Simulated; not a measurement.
# Zr2Si4GePd: stability and properties of the best candidate, part 2 of 4

Aim: test the lowest cell that a structure search found for Zr2Si4GePd, compute its properties.

DFT PBE, scalar-relativistic, plane waves, PAW.

### Step 4. Static run: bands, density of states and charges

File input.yaml:

```yaml
crystal:
  lattice:
    - [3.6544485448, 0.0, 0.0]
    - [0.0, 3.8756232024, 0.0]
    - [0.0, 0.0, 19.5432078787]
  atoms:
    - { symbol: Zr, position: [0.5, 1.0, 0.1590307877] }
    - { symbol: Zr, position: [0.0, 0.5, 0.8409692123] }
    - { symbol: Zr, position: [1.0, 0.0, 0.6870390033] }
    - { symbol: Zr, position: [0.5, 0.5, 0.3129609967] }
    - { symbol: Si, position: [0.0, 0.0, 0.0038799332] }
    - { symbol: Si, position: [0.5, 0.5, 0.9961200668] }
    - { symbol: Si, position: [0.0, 0.5, 0.2011291652] }
    - { symbol: Si, position: [0.5, 0.0, 0.7988708348] }
    - { symbol: Si, position: [0.5, 0.0, 0.5211352036] }
    - { symbol: Si, position: [1.0, 0.5, 0.4788647964] }
    - { symbol: Si, position: [1.0, 1.0, 0.2680216742] }
    - { symbol: Si, position: [0.5, 0.5, 0.7319783258] }
    - { symbol: Ge, position: [1.0, 1.0, 0.3929617654] }
    - { symbol: Ge, position: [0.5, 0.5, 0.6070382346] }
    - { symbol: Pd, position: [0.5, 0.0, 0.920483913] }
    - { symbol: Pd, position: [0.0, 0.5, 0.079516087] }
basis:
  ecutwfc: 420
kpoints:
  mp_grid: { grid: [8, 8, 2] }
  band_path:
    path:
      - [[0.0, 0.0, 0.0], [0.5, 0.0, 0.0], [0.5, 0.5, 0.0], [0.0, 0.5, 0.0], [0.0, 0.0, 0.0], [0.0, 0.0, 0.5], [0.5, 0.0, 0.5], [0.5, 0.5, 0.5], [0.0, 0.5, 0.5], [0.0, 0.0, 0.5]]
      - [[0.5, 0.0, 0.0], [0.5, 0.0, 0.5]]
      - [[0.0, 0.5, 0.0], [0.0, 0.5, 0.5]]
      - [[0.5, 0.5, 0.0], [0.5, 0.5, 0.5]]
    npoints: 10
hamiltonian:
  xc: pbe
scf:
  occupations: { method: gaussian, width: 0.1 }
  n_extra_bands: 40
output:
  forces: true
  stress: true
  eigenvalues: true
  populations: true
  dos: { projected: true, de: 0.02, nscf_kmesh: { grid: [10, 10, 3] } }
  bader: false
  write_density: true
  write_potential: true
  elf: true
  volumetric_format: npy
```

The run is started by

```
> dft run input.yaml --threads 1 --pin off --max-ram 2560MiB --backend cpu --events-out ev --progress --plain --runs-dir out
```

Log:

```text
Warning: RAYON_NUM_THREADS=4 ignored (pool sized by the plan → 1); use --threads N
scf.n_extra_bands = 40 over 72 filled bands (N_el = 144.0): the run solves 112 bands
[... 11 set-up lines as earlier in the session ...]
Crystal: 16 atoms, lattice volume = 276.796 Å³
Basis set: ecut = 420 eV, 5429 PW (Γ), exchange–correlation on 50×54×270 points (8 copies of the dense FFT grid, shifted against one another)
Bands: 112, of which v1, the nominal top of the filled ones, is band 72 counted from 1 (71 counted from 0)
[... 2 set-up lines as earlier in the session ...]
k-points: 50 of 128
[... 12 set-up lines as earlier in the session ...]
SCF iter   1: F=—  HF=-44363.838218 eV  |F-HF|=—  |Δ(HF+E_count)|=         —  Δρ=5.73e-3  dr2=1.12e0  ethr=1.77e-3  ⟨swp⟩=5.0  Hψ=21538  notcnv=0  defer=528
preconditioner: auto → Kerker (q_TF=auto, 2.447 Å⁻¹)  [metal: Δε(μ)=0.006 eV  Ē_g=8.728 eV  σ=0.100 eV  W_gap=0.03  n_scr=70 (ndim 8)  ℏωp=19.5 eV  f_vac=0.000  D(μ)=6.11/eV (n_scr^D=40)]
SCF iter   2: F=—  HF=-44363.805167 eV  |F-HF|=—  |Δ(HF+E_count)|=   3.31e-2  Δρ=3.56e-3  dr2=6.07e-1  ethr=7.77e-4  ⟨swp⟩=1.0  Hψ=6450  notcnv=0  defer=660
SCF iter   3: F=—  HF=-44363.768858 eV  |F-HF|=—  |Δ(HF+E_count)|=   3.63e-2  Δρ=7.95e-4  dr2=2.89e-2  ethr=4.22e-4  ⟨swp⟩=2.0  Hψ=4379  notcnv=0  defer=660
SCF iter   4: F=—  HF=-44363.767843 eV  |F-HF|=—  |Δ(HF+E_count)|=   1.01e-3  Δρ=3.05e-4  dr2=7.91e-3  ethr=2.01e-5  ⟨swp⟩=1.0  Hψ=4768  notcnv=0  defer=688
SCF iter   5: F=—  HF=-44363.767569 eV  |F-HF|=—  |Δ(HF+E_count)|=   2.74e-4  Δρ=1.48e-4  dr2=6.15e-4  ethr=5.50e-6  ⟨swp⟩=1.2  Hψ=3973  notcnv=0  defer=688
SCF iter   6: F=—  HF=-44363.767548 eV  |F-HF|=—  |Δ(HF+E_count)|=   2.09e-5  Δρ=5.90e-5  dr2=6.47e-5  ethr=4.27e-7  ⟨swp⟩=2.0  Hψ=4612  notcnv=0  defer=688
SCF iter   7: F=—  HF=-44363.767214 eV  |F-HF|=—  |Δ(HF+E_count)|=   3.35e-4  Δρ=2.43e-5  dr2=1.05e-5  ethr=4.49e-8  ⟨swp⟩=2.0  Hψ=6071  notcnv=0  defer=753
SCF iter   8: F=—  HF=-44363.767213 eV  |F-HF|=—  |Δ(HF+E_count)|=   9.71e-7  Δρ=1.05e-5  dr2=6.33e-7  ethr=7.26e-9  ⟨swp⟩=2.0  Hψ=6359  notcnv=0  defer=753
SCF iter   9: F=—  HF=-44363.767212 eV  |F-HF|=—  |Δ(HF+E_count)|=   5.11e-8  Δρ=3.04e-6  dr2=1.44e-7  ethr=6.94e-11  ⟨swp⟩=14.8  Hψ=41362  notcnv=0
SCF iter  10: F=-44363.767212 eV  HF=-44363.767212 eV  |F-HF|=3.20e-10  |Δ(HF+E_count)|=   1.03e-8  Δρ=8.20e-7  dr2=2.21e-9  ethr=6.94e-11  ⟨swp⟩=7.0  Hψ=23659  notcnv=0
SCF 1 converged in 10 iterations: F = -44363.767212 eV  dr2 = 2.21e-9
NSCF: frozen V_eff on 124 k-points
NSCF: frozen V_eff on 72 k-points
SCF converged after 10 iterations
Free energy (F): -44363.767212 eV
Harris-Foulkes:  -44363.767212 eV  (|F-HF|=3.20e-10)
Internal energy: -44363.735113 eV  (E = F + TS)
E sigma→0 (E₀):  -44363.751163 eV
Entropy (-TS):   -0.032100 eV (-2.006 meV/atom)
Fermi energy:    12.963066 eV
--- Per-component energies (eV) ---
  E_band       = -998.512573
  E_kinetic    = 2918.870144
  E_local      = -15916.889204  (includes V_loc(G=0)·N_el)
  E_nonlocal   = 1785.730303
  E_hartree    = 6768.886535
  E_xc         = -1588.870286
  E_vxc        = -1706.939432  (∫ρ·V_xc dr)
  E_paw        = -27452.222516  (= ΣΔE_a)
  E_vpaw       = -1617.059832  (= ΣTr[D̂ρ^β])
  E_aug_tail   = 0.001132  (compensation charges beyond the density's cutoff)
  E_ewald      = -10879.241220
  E_smearing   = -0.032100  (= −TS)
  E_closure    = 0.000000  (closes the sum)
  Σ components = -44363.767212   (vs F -44363.767212, Δ=0.00e0)
--- Forces (eV/Å), atoms counted from 1 ---
  atom   1  Zr     0.00000000     0.00000000    -0.00266627
  atom   2  Zr     0.00000000    -0.00000000     0.00266627
  atom   3  Zr    -0.00000000     0.00000000     0.00210272
  atom   4  Zr    -0.00000000     0.00000000    -0.00210272
  atom   5  Si     0.00000000     0.00000000    -0.00125135
  atom   6  Si     0.00000000     0.00000000     0.00125135
  atom   7  Si     0.00000000     0.00000000     0.00095442
  atom   8  Si     0.00000000     0.00000000    -0.00095442
  atom   9  Si     0.00000000     0.00000000    -0.00105558
  atom  10  Si     0.00000000     0.00000000     0.00105558
  atom  11  Si     0.00000000     0.00000000     0.00211134
  atom  12  Si     0.00000000     0.00000000    -0.00211134
  atom  13  Ge    -0.00000000     0.00000000    -0.00087541
  atom  14  Ge    -0.00000000     0.00000000     0.00087541
  atom  15  Pd     0.00000000     0.00000000    -0.00491951
  atom  16  Pd     0.00000000     0.00000000     0.00491951
  max |Σ_I F_I| component: 7.91e-29 eV/Å
--- Stress (GPa, compression-positive) ---
       -0.034409       0.000000       0.000000
        0.000000      -0.026937       0.000000
        0.000000       0.000000       0.007353
  P = ⅓ Tr σ = -0.0180 GPa (-0.180 kbar)
--- Band table (eV; the first three rows and the last of 50) ---
  k-point 0: bands = ["-72.8576", "-72.8576", "-38.7312", "-38.7287", "-38.5537", "-38.5530", "-38.4830", "-38.4825", "-36.2928", "-36.2928", "-36.2350", "-36.2350", "-14.4574", "-14.4573", "-14.3197", "-14.3197", "-14.2837", "-14.2836", "-14.2683", "-14.2683", "-14.2629", "-14.2629", "-14.2192", "-14.2192", "-11.5872", "-11.5867", "-11.5559", "-11.5557", "-11.5555", "-11.5552", "-11.5144", "-11.5142", "-11.5061", "-11.5061", "0.5857", "0.8165", "1.0145", "1.5499", "2.8235", "4.2669", "5.4099", "6.3838", "6.8557", "6.8894", "6.9194", "7.3536", "7.6165", "8.0041", "8.2758", "8.3335", "8.5244", "9.0102", "9.1689", "9.1894", "9.2368", "9.9670", "10.0210", "10.1563", "10.4179", "10.5111", "10.5169", "10.6353", "11.1102", "11.1957", "11.2333", "11.3564", "11.5712", "11.8361", "12.1656", "13.0772", "13.1456", "13.4455", "13.7113", "13.7469", "13.7719", "13.7787", "14.2387", "14.2537", "14.3900", "14.5401", "14.5525", "14.6966", "14.7764", "14.8474", "15.0251", "15.0490", "15.1239", "15.3160", "15.7830", "15.8542", "16.1720", "16.2236", "16.2320", "16.6693", "16.7427", "17.0638", "17.1322", "17.3715", "17.8060", "18.2094", "18.2330", "18.3597", "18.5660", "18.8252", "18.9575", "19.1690", "19.2921", "19.5922", "19.9312", "19.9723", "20.0569", "20.6483"]
  k-point 1: bands = ["-72.8576", "-72.8576", "-38.7312", "-38.7287", "-38.5537", "-38.5530", "-38.4830", "-38.4825", "-36.2928", "-36.2928", "-36.2350", "-36.2350", "-14.4574", "-14.4573", "-14.3197", "-14.3197", "-14.2837", "-14.2836", "-14.2683", "-14.2683", "-14.2629", "-14.2629", "-14.2192", "-14.2192", "-11.5872", "-11.5867", "-11.5559", "-11.5557", "-11.5555", "-11.5552", "-11.5144", "-11.5142", "-11.5061", "-11.5061", "0.6593", "0.6708", "1.1536", "1.4629", "2.8734", "4.1736", "5.5908", "6.3408", "6.6290", "6.8894", "6.9933", "7.3536", "7.5625", "7.9771", "8.3335", "8.5244", "8.7544", "9.0102", "9.1690", "9.1894", "9.2368", "9.2990", "10.0210", "10.3212", "10.4262", "10.5132", "10.5149", "10.9452", "10.9646", "11.2292", "11.2717", "11.3566", "11.5687", "11.8404", "12.1617", "13.0977", "13.1399", "13.2334", "13.6783", "13.7721", "13.7785", "14.0720", "14.1415", "14.2940", "14.3589", "14.4898", "14.5404", "14.5522", "14.8470", "14.8900", "14.9957", "15.1031", "15.1738", "15.2349", "15.7215", "15.8645", "16.0534", "16.1087", "16.5667", "16.7518", "16.7901", "16.8189", "17.5078", "17.6769", "17.7817", "17.8890", "18.0971", "18.1656", "18.4694", "18.5819", "18.7366", "19.4639", "19.4763", "19.9323", "19.9724", "20.0211", "20.4398", "20.5683"]
  k-point 2: bands = ["-72.8576", "-72.8575", "-38.7310", "-38.7287", "-38.5543", "-38.5537", "-38.4830", "-38.4825", "-36.2920", "-36.2920", "-36.2344", "-36.2344", "-14.4540", "-14.4538", "-14.3410", "-14.3410", "-14.2790", "-14.2789", "-14.2765", "-14.2765", "-14.2666", "-14.2666", "-14.2183", "-14.2183", "-11.5871", "-11.5866", "-11.5565", "-11.5561", "-11.5561", "-11.5558", "-11.5131", "-11.5129", "-11.5061", "-11.5061", "0.7400", "0.9582", "1.1713", "1.6930", "2.9441", "4.3723", "5.4951", "5.9606", "6.7416", "6.8666", "7.2417", "7.3833", "7.6710", "7.8933", "7.9550", "8.3086", "8.3254", "8.4683", "8.5593", "8.7002", "8.9530", "9.1486", "10.2236", "10.3485", "10.5525", "10.5693", "10.6293", "11.0457", "11.2288", "11.2863", "11.3863", "11.4394", "11.5019", "12.0543", "12.3429", "12.5920", "12.8802", "13.2254", "13.6353", "13.6739", "13.8067", "14.0152", "14.1650", "14.2794", "14.3453", "14.5909", "14.6911", "14.7729", "14.7783", "14.8087", "14.9309", "15.2893", "15.2918", "15.7317", "15.8212", "16.1960", "16.4724", "16.5512", "16.7524", "16.9778", "17.0971", "17.2159", "17.4830", "17.4875", "17.5298", "17.8939", "18.1960", "18.2441", "18.3854", "18.6808", "18.7447", "18.8137", "19.1715", "19.4209", "19.6069", "20.1440", "20.2748", "20.5619"]
  k-point 49: bands = ["-72.8573", "-72.8573", "-38.7285", "-38.7285", "-38.5564", "-38.5564", "-38.4901", "-38.4901", "-36.2784", "-36.2784", "-36.2215", "-36.2215", "-14.4281", "-14.4281", "-14.4198", "-14.4198", "-14.4040", "-14.4040", "-14.3864", "-14.3864", "-14.3104", "-14.3104", "-14.2702", "-14.2702", "-11.5813", "-11.5813", "-11.5586", "-11.5586", "-11.5576", "-11.5576", "-11.5095", "-11.5095", "-11.4971", "-11.4971", "3.0675", "3.0675", "3.7668", "3.7668", "4.2577", "4.2577", "5.1847", "5.1847", "5.6662", "5.6662", "5.9334", "5.9334", "7.7635", "7.7635", "7.9919", "7.9919", "8.0858", "8.0858", "9.0080", "9.0080", "9.0110", "9.0110", "9.2284", "9.2284", "9.2606", "9.2606", "9.5367", "9.5367", "9.5458", "9.5458", "10.1212", "10.1212", "10.6592", "10.6592", "10.7567", "10.7567", "11.0993", "11.0993", "13.9365", "13.9365", "14.2229", "14.2229", "14.6429", "14.6429", "15.0211", "15.0211", "15.4484", "15.4484", "15.7625", "15.7625", "15.8735", "15.8735", "15.9911", "15.9911", "16.4501", "16.4501", "16.7147", "16.7147", "17.0073", "17.0073", "17.2335", "17.2335", "17.5278", "17.5278", "17.8607", "17.8607", "18.2493", "18.2493", "18.4842", "18.4842", "20.2026", "20.2026", "20.7323", "20.7323", "20.7656", "20.7656", "21.3033", "21.3033"]
--- Löwdin populations: 16 sites ---
  site symbol       q [e]
     0     Zr     11.7943
     1     Zr     11.7943
     2     Zr     11.6161
     3     Zr     11.6161
     4     Si      4.3617
     5     Si      4.3617
     6     Si      4.2322
     7     Si      4.2322
     8     Si      3.9388
     9     Si      3.9388
    10     Si      4.0157
    11     Si      4.0157
    12     Ge     14.2068
    13     Ge     14.2068
    14     Pd     17.2062
    15     Pd     17.2062
  spilling = 0.008726 (of n_electrons = 144.000000)
```

Run time: 7 min. Hardware: 1 thread of Intel Xeon Platinum 8259CL at 2.50GHz (Skylake/Cascade Lake), shared host; peak memory 1.8 GiB.

By site:

```csv
atom,Löwdin electrons
Zr1,11.79
Zr2,11.79
Zr3,11.62
Zr4,11.62
Si5,4.36
Si6,4.36
Si7,4.23
Si8,4.23
Si9,3.94
Si10,3.94
Si11,4.02
Si12,4.02
Ge13,14.21
Ge14,14.21
Pd15,17.21
Pd16,17.21
```

The Löwdin counts miss 1.26 of the 144 electrons, which the atomic orbitals do not span, so they are no charges.

From bands.tsv, the levels nearest the Fermi level at the path's corners, in eV from the Fermi level:

```
point  band 69  band 70  band 71  band 72  band 73  band 74  band 75  band 76
    Γ    -0.80     0.11     0.18     0.48     0.75     0.78     0.81     0.82
    X    -0.69    -0.69    -0.53    -0.53    -0.03    -0.03    -0.03    -0.03
    S    -2.21    -2.21    -1.86    -1.86     0.98     0.98     1.28     1.28
    Y    -0.62    -0.62     0.44     0.44     0.75     0.75     1.27     1.27
    Γ    -0.80     0.11     0.18     0.48     0.75     0.78     0.81     0.82
    Z    -0.80     0.14     0.18     0.27     0.71     0.81     0.81     1.11
    U    -0.72    -0.72    -0.54    -0.54    -0.02    -0.02     0.09     0.09
    R    -2.21    -2.21    -1.86    -1.86     0.97     0.97     1.26     1.26
    T    -0.57    -0.57     0.44     0.44     0.74     0.74     1.30     1.30
    Z    -0.80     0.14     0.18     0.27     0.71     0.81     0.81     1.11
    X    -0.69    -0.69    -0.53    -0.53    -0.03    -0.03    -0.03    -0.03
    U    -0.72    -0.72    -0.54    -0.54    -0.02    -0.02     0.09     0.09
    Y    -0.62    -0.62     0.44     0.44     0.75     0.75     1.27     1.27
    T    -0.57    -0.57     0.44     0.44     0.74     0.74     1.30     1.30
    S    -2.21    -2.21    -1.86    -1.86     0.98     0.98     1.28     1.28
    R    -2.21    -2.21    -1.86    -1.86     0.97     0.97     1.26     1.26
```

States per cell in windows of 1 eV, from dos.tsv and pdos.tsv (zero at the Fermi level):

```csv
from,to,total,Zr 4d,Si 3s,Si 3p,Ge 4p,Pd 4d
-8,-7,3.60,0.30,1.27,0.92,0.41,0.30
-7,-6,4.20,0.27,0.63,1.60,0.16,1.11
-6,-5,9.30,0.65,0.41,3.02,0.34,4.33
-5,-4,12.88,1.00,0.34,3.26,0.73,7.02
-4,-3,9.30,1.44,0.32,3.37,0.81,2.85
-3,-2,8.70,2.64,0.46,3.07,0.87,1.09
-2,-1,8.81,3.27,0.53,2.53,0.99,0.84
-1,0,5.79,2.65,0.35,1.43,0.58,0.27
0,1,7.95,3.85,0.59,1.76,0.56,0.33
1,2,11.23,6.02,0.86,2.14,0.54,0.37
2,3,12.54,6.61,0.87,2.59,0.68,0.22
3,4,10.27,3.71,0.88,2.69,0.68,0.18
4,5,9.83,2.32,0.73,2.89,0.82,0.14
5,6,9.84,1.56,0.51,2.98,0.70,0.09
```

Below -8 eV lie 81 or so more states.

Density in a lattice plane of the grid's cell (edges 3.65 and 19.54 Å, at 0.000 of the third edge), which holds Zr and Si and Ge and Pd.

Ten even steps from '0' (0.05 e/Å³) to '9' (44.60 e/Å³):
```
000100
000200
000000
000000
000000
000000
000000
000000
000000
000000
000000
900000
000000
000000
000000
000000
000000
000000
000000
000000
```
Columns run along the first of these edges and rows up along the second, over one cell in 6 and 20 even steps from the bottom left corner. Atoms in the plane (fractional): Zr at (0.50, 0.16), Zr at (0.00, 0.69), Si at (0.00, 0.00), Si at (0.50, 0.80), Si at (0.50, 0.52), Si at (0.00, 0.27), Ge at (0.00, 0.39), Pd at (0.50, 0.92).

ELF in the same plane.

Ten even steps from ' ' (0.07) to '@' (0.78):
```
%%**==**==**
::::++++++::
::++######++
==%%++==++%%
  ::######::
--@@..--..@@
@@**  ::  **
  ..::::::..
  ++##++##++
  ++@@**@@++
----::--::--
..::++..++::
--==++--++==
++%%##--##%%
::**##--##**
**----##----
::  @@::@@  
::..  ..  ..
%%##::  ::##
**++++::++++
```
Columns run along the first of these edges and rows up along the second, over one cell in 6 and 20 even steps from the bottom left corner. Atoms in the plane (fractional): Zr at (0.50, 0.16), Zr at (0.00, 0.69), Si at (0.00, 0.00), Si at (0.50, 0.80), Si at (0.50, 0.52), Si at (0.00, 0.27), Ge at (0.00, 0.39), Pd at (0.50, 0.92).

Both are smooth fields of the valence electrons: close to the nuclei they are not physical.

The highest ELF values outside the cores: 0.81 in the shell around Si, 0.9 Å from Si; 0.81 on the Si–Si line, 0.9 Å from Si; 0.76 beside Si, off the lines to its neighbours, 1.0 Å from Si.

### Step 5. Level of theory: PBEsol

input.yaml, as its differences from that of step 4:

```diff
@@ -34,3 +34,3 @@
 hamiltonian:
-  xc: pbe
+  xc: pbesol
 scf:
@@ -45,5 +45 @@
   bader: false
-  write_density: true
-  write_potential: true
-  elf: true
-  volumetric_format: npy
```

The run is started by

```
> dft run input.yaml --threads 1 --pin off --max-ram 2560MiB --backend cpu --events-out ev --progress --plain --runs-dir out
```

Log:

```text
Warning: RAYON_NUM_THREADS=4 ignored (pool sized by the plan → 1); use --threads N
scf.n_extra_bands = 40 over 72 filled bands (N_el = 144.0): the run solves 112 bands
[... 6 set-up lines as earlier in the session ...]
Functional definition: PBEsol
  exchange = pbesol_x
  correlation = pbesol_c
Crystal: 16 atoms, lattice volume = 276.796 Å³
Basis set: ecut = 420 eV, 5429 PW (Γ), exchange–correlation on 50×54×270 points (8 copies of the dense FFT grid, shifted against one another)
Bands: 112, of which v1, the nominal top of the filled ones, is band 72 counted from 1 (71 counted from 0)
[... 2 set-up lines as earlier in the session ...]
k-points: 50 of 128
[... 5 set-up lines as earlier in the session ...]
PAW frozen core: Zr, regenerated for the run's functional, and the local potential with it (the file was generated under x = pbe(κ = 0.804, μ = 0.2195149727645171), c = pbe(β = 0.06672455060314922))
PAW frozen core: Si, regenerated for the run's functional, and the local potential with it (the file was generated under x = pbe(κ = 0.804, μ = 0.2195149727645171), c = pbe(β = 0.06672455060314922))
PAW frozen core: Ge, regenerated for the run's functional, and the local potential with it (the file was generated under x = pbe(κ = 0.804, μ = 0.2195149727645171), c = pbe(β = 0.06672455060314922))
PAW frozen core: Pd, regenerated for the run's functional, and the local potential with it (the file was generated under x = pbe(κ = 0.804, μ = 0.2195149727645171), c = pbe(β = 0.06672455060314922))
[... 6 set-up lines as earlier in the session ...]
Functional: x = pbesol(κ = 0.804, μ = 0.12345679012345678), c = pbesol(β = 0.046)
SCF iter   1: F=—  HF=-43814.373882 eV  |F-HF|=—  |Δ(HF+E_count)|=         —  Δρ=7.97e-3  dr2=1.32e0  ethr=1.77e-3  ⟨swp⟩=5.0  Hψ=21593  notcnv=0  defer=529
preconditioner: auto → Kerker (q_TF=auto, 2.447 Å⁻¹)  [metal: Δε(μ)=0.004 eV  Ē_g=8.711 eV  σ=0.100 eV  W_gap=0.02  n_scr=70 (ndim 8)  ℏωp=19.5 eV  f_vac=0.000  D(μ)=6.16/eV (n_scr^D=40)]
SCF iter   2: F=—  HF=-43814.321373 eV  |F-HF|=—  |Δ(HF+E_count)|=   5.25e-2  Δρ=4.19e-3  dr2=6.48e-1  ethr=9.18e-4  ⟨swp⟩=1.0  Hψ=6450  notcnv=0  defer=671
SCF iter   3: F=—  HF=-43814.281243 eV  |F-HF|=—  |Δ(HF+E_count)|=   4.01e-2  Δρ=1.01e-3  dr2=6.00e-2  ethr=4.50e-4  ⟨swp⟩=1.9  Hψ=4147  notcnv=0  defer=671
SCF iter   4: F=—  HF=-43814.278268 eV  |F-HF|=—  |Δ(HF+E_count)|=   2.97e-3  Δρ=5.28e-4  dr2=1.44e-2  ethr=4.16e-5  ⟨swp⟩=1.4  Hψ=4206  notcnv=0  defer=671
SCF iter   5: F=—  HF=-43814.277717 eV  |F-HF|=—  |Δ(HF+E_count)|=   5.52e-4  Δρ=2.62e-4  dr2=4.15e-3  ethr=1.00e-5  ⟨swp⟩=2.0  Hψ=4565  notcnv=0  defer=673
SCF iter   6: F=—  HF=-43814.277482 eV  |F-HF|=—  |Δ(HF+E_count)|=   2.34e-4  Δρ=1.07e-4  dr2=4.29e-4  ethr=2.88e-6  ⟨swp⟩=1.0  Hψ=4020  notcnv=0  defer=674
SCF iter   7: F=—  HF=-43814.277459 eV  |F-HF|=—  |Δ(HF+E_count)|=   2.29e-5  Δρ=3.07e-5  dr2=1.67e-5  ethr=2.98e-7  ⟨swp⟩=1.2  Hψ=4292  notcnv=0  defer=685
SCF iter   8: F=—  HF=-43814.277138 eV  |F-HF|=—  |Δ(HF+E_count)|=   3.21e-4  Δρ=1.05e-5  dr2=5.04e-7  ethr=1.16e-8  ⟨swp⟩=1.2  Hψ=5406  notcnv=0  defer=786
SCF iter   9: F=-43814.277138 eV  HF=-43814.277138 eV  |F-HF|=7.23e-8  |Δ(HF+E_count)|=   7.45e-8  Δρ=2.77e-6  dr2=9.05e-8  ethr=6.94e-11  ⟨swp⟩=11.6  Hψ=31645  notcnv=0
SCF 1 converged in 9 iterations: F = -43814.277138 eV  dr2 = 9.05e-8
NSCF: frozen V_eff on 124 k-points
NSCF: frozen V_eff on 72 k-points
```

Run time: 6.2 min. Hardware: 1 thread of Intel Xeon Platinum 8259CL at 2.50GHz (Skylake/Cascade Lake), shared host.

Time ran out before the run ended; nothing from it is used below.

[end of part 2 of 4]
